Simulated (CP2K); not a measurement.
**SnSiH2Cl3F (SMILES [F][SnH2][Si](Cl)(Cl)Cl) at PM3**

Aim: the vertical electron affinity of SnSiH2Cl3F at PM3, from 2 runs. 

The calculation is run with CP2K 2026.2.

3 further runs of the same task are left out: 3 set aside as unsound or not needed.

## (1) The structure to begin with

SnSiH2Cl3F has 8 atoms, charge 0, and is taken as a singlet. SMILES: `[F][SnH2][Si](Cl)(Cl)Cl`. Geometry: a rough force-field guess.

Bond lengths: F1–Sn2 1.931 Å, Sn2–Si3 2.533 Å, Si3–Cl4 1.992 Å, Si3–Cl5 2.116 Å, Si3–Cl6 2.111 Å, Sn2–H7 1.781 Å, Sn2–H8 1.743 Å. Some angles: F1–Sn2–Si3 111.0°, Sn2–Si3–Cl4 110.0°, Sn2–Si3–Cl5 108.4°, Sn2–Si3–Cl6 108.9°, Cl4–Si3–Cl5 109.3°, Cl4–Si3–Cl6 111.2°, Cl5–Si3–Cl6 109.0°, F1–Sn2–H7 108.5°, F1–Sn2–H8 110.2°, Si3–Sn2–H7 109.8°.

## (2) A single-point energy at PM3

File job.inp:

```
&force_eval
 method QUICKSTEP
 &dft
  &qs
   method PM3
   eps_default 1.0E-10
   &se
    &coulomb
     cutoff [angstrom] 50
     rc_range [angstrom] 0
    &end coulomb
    &exchange
     cutoff [angstrom] 50
     rc_range [angstrom] 0
    &end exchange
   &end se
  &end qs
  ! cluster boundary conditions
  &poisson
   periodic NONE
   poisson_solver ANALYTIC
  &end poisson
  ! SCF settings
  &scf
   scf_guess ATOMIC
   eps_scf 1.0E-07
   max_scf 150
   added_mos 8
   &diagonalization
    algorithm STANDARD
   &end diagonalization
   &mixing
    method DIRECT_P_MIXING
    alpha 0.4
   &end mixing
  &end scf
  &print
   &moments
    periodic F
    reference COM
    max_moment 1
   &end moments
   &mo ON
    energies T
    occupation_numbers T
    ndigits 6
    &each
     qs_scf 0
    &end each
    add_last NUMERIC
   &end mo
   &hirshfeld OFF
   &end hirshfeld
  &end print
 &end dft
 &subsys
  &cell
   abc 16.3 16.9 16.1
   periodic NONE
  &end cell
  &coord
   UNIT bohr
   F     -1.3942399    -3.0551202     3.7802081
   Sn     0.8328023    -2.0324004     1.0767659
   Si    -0.8167396     1.8933166    -1.1090803
   Cl    -4.1904677     1.2014879    -2.6274752
   Cl     1.7519651     2.8975171    -4.0052745
   Cl    -1.0081689     4.8637771     1.5461739
   H      3.8788518    -1.4235307     2.3714173
   H      1.1198517    -4.4527617    -1.1383710
  &end coord
  &topology
   &center_coordinates
   &end center_coordinates
  &end topology
 &end subsys
&end force_eval

&global
 project job
 run_type ENERGY
 print_level MEDIUM
&end global
```

On the command line:

```sh
$ OMP_NUM_THREADS=1 cp2k.psmp -i job.inp > job.out 2>&1
```

What it wrote:

```text
CP2K| version string:                                       CP2K version 2026.2
[...]
 GLOBAL| Method name                                                        CP2K
[...]
 GLOBAL| Run type                                                         ENERGY
[...]
 *** WARNING in qs_environment.F:2210 :: More added MOs requested than     ***
 *** available. The full set of unoccupied MOs will be used. Use           ***
 *** 'ADDED_MOS -1' to always use all available MOs and to get rid of this ***
[...]
                             - Atoms:                                          8
[...]
                             - Spherical basis functions:                     26
[...]
 Number of electrons:                                                         38
[...]
     1 P_Mix/Diag. 0.40E+00    0.0     0.74741453       -53.8531298419 -5.39E+01
[...]
    23 DIIS/Diag.  0.28E-07    0.0     0.00000003       -58.0204721073 -6.39E-14
  *** SCF run converged in    23 steps ***
  Core-core repulsion energy [eV]:                           2417.07138053994913
  Core Hamiltonian energy [eV]:                             -2483.42172236510669
  Two-electron integral energy [eV]:                        -3024.93399245234377
  Electronic energy [eV]:                                   -3995.88871859127903
  Total energy [eV]:                                        -1578.81733805132922
  Atomic reference energy [eV]:                              1572.86500743535430
  Heat of formation [kcal/mol]:                              -137.26401575637314
[...]
 SE_DIPOLE| Moment [Debye]         -0.95002847      -0.60381035       1.84001379
 SE_DIPOLE| Derivative [a.u.]       0.00000000       0.00000000       0.00000000
 ENERGY| Total FORCE_EVAL ( QS ) energy [hartree]            -58.020472107335692
[...]
```

Run time: 0.45 s. Hardware: 1 thread of Arm Neoverse N1, shared host; peak memory 0.13 GiB.

## (3) The doublet anion

File mol.inp:

```
&GLOBAL
    PROJECT_NAME mol
    RUN_TYPE ENERGY
    PRINT_LEVEL MEDIUM
&END GLOBAL
&FORCE_EVAL
    METHOD QUICKSTEP
    &DFT
        CHARGE -1
        MULTIPLICITY 2
        LSD T
        &QS
            METHOD PM3
            EPS_DEFAULT 1.0E-10
            &SE
                &COULOMB
                    CUTOFF [angstrom] 50
                    RC_RANGE [angstrom] 0
                &END COULOMB
                &EXCHANGE
                    CUTOFF [angstrom] 50
                    RC_RANGE [angstrom] 0
                &END EXCHANGE
            &END SE
        &END QS
        &POISSON
            PERIODIC NONE
            POISSON_SOLVER ANALYTIC
        &END POISSON
        ! SCF settings
        &SCF
            SCF_GUESS ATOMIC
            EPS_SCF 1.0E-07
            MAX_SCF 100
            ADDED_MOS 4
            &DIAGONALIZATION
                ALGORITHM STANDARD
            &END DIAGONALIZATION
            &MIXING
                METHOD DIRECT_P_MIXING
                ALPHA 0.4
            &END MIXING
        &END SCF
        ! extra output
        &PRINT
            &MOMENTS
                PERIODIC F
                REFERENCE COM
                MAX_MOMENT 1
            &END MOMENTS
            &MO ON
                ENERGIES T
                OCCUPATION_NUMBERS T
                NDIGITS 6
                &EACH
                    QS_SCF 0
                &END EACH
                ADD_LAST NUMERIC
            &END MO
            &HIRSHFELD OFF
            &END HIRSHFELD
        &END PRINT
    &END DFT
    &SUBSYS
        ! vacuum box
        &CELL
            ABC 16.3 16.9 16.1
            PERIODIC NONE
        &END CELL
        &COORD
            UNIT bohr
            F     -1.3942399    -3.0551202     3.7802081
            Sn     0.8328023    -2.0324004     1.0767659
            Si    -0.8167396     1.8933166    -1.1090803
            Cl    -4.1904677     1.2014879    -2.6274752
            Cl     1.7519651     2.8975171    -4.0052745
            Cl    -1.0081689     4.8637771     1.5461739
            H      3.8788518    -1.4235307     2.3714173
            H      1.1198517    -4.4527617    -1.1383710
        &END COORD
        &TOPOLOGY
            &CENTER_COORDINATES
            &END CENTER_COORDINATES
        &END TOPOLOGY
    &END SUBSYS
&END FORCE_EVAL
```

On the command line:

```sh
$ OMP_NUM_THREADS=1 cp2k.psmp mol.inp > mol.out
```

What it wrote:

```text
CP2K| version string:                                       CP2K version 2026.2
[...]
 GLOBAL| Method name                                                        CP2K
[...]
 GLOBAL| Run type                                                         ENERGY
[...]
                             - Atoms:                                          8
[...]
                             - Spherical basis functions:                     26
[...]
 Number of electrons:                                                         20
[...]
     1 P_Mix/Diag. 0.40E+00    0.0     0.40401051       -54.3188109804 -5.43E+01
[...]
    37 DIIS/Diag.  0.72E-07    0.0     0.00000009       -58.1402537586 -1.07E-13
  *** SCF run converged in    37 steps ***
  Core-core repulsion energy [eV]:                           2417.07138053994913
  Core Hamiltonian energy [eV]:                             -2520.39403105358861
  Two-electron integral energy [eV]:                        -2957.50822405680128
  Electronic energy [eV]:                                   -3999.14814308198902
  Total energy [eV]:                                        -1582.07676254203989
  Atomic reference energy [eV]:                              1572.86500743535430
  Heat of formation [kcal/mol]:                              -212.42813608410657
[...]
 SE_DIPOLE| Moment [Debye]         -0.94623966       1.21445847       0.42034086
 SE_DIPOLE| Derivative [a.u.]       0.00000000       0.00000000       0.00000000
 ENERGY| Total FORCE_EVAL ( QS ) energy [hartree]            -58.140253758570061
[...]
```

Wall time 0.55 s (1 thread of Arm Neoverse N1, shared host); peak memory 0.14 GiB.

## (4) Results

At PM3:

```
                                         quantity            value
                 singlet SnSiH2Cl3F: total energy     -58.02047 Eh
                singlet SnSiH2Cl3F: dipole moment           2.16 D
                  singlet SnSiH2Cl3F: HOMO energy        -10.19 eV
                  singlet SnSiH2Cl3F: LUMO energy         -3.09 eV
                singlet SnSiH2Cl3F: HOMO–LUMO gap          7.09 eV
            singlet SnSiH2Cl3F: heat of formation  -137.3 kcal/mol
                      doublet anion: total energy     -58.14025 Eh
doublet anion: HOMO energy (highest over α and β)         -3.43 eV
 doublet anion: LUMO energy (lowest over α and β)          2.36 eV
                 doublet anion: heat of formation  -212.4 kcal/mol
vertical electron affinity (to the doublet anion)         3.259 eV
```

**Reading.** At fixed nuclei the extra electron is bound by 3.26 eV (75 kcal/mol). A minimal valence basis can't be trusted even for the sign of an electron affinity.
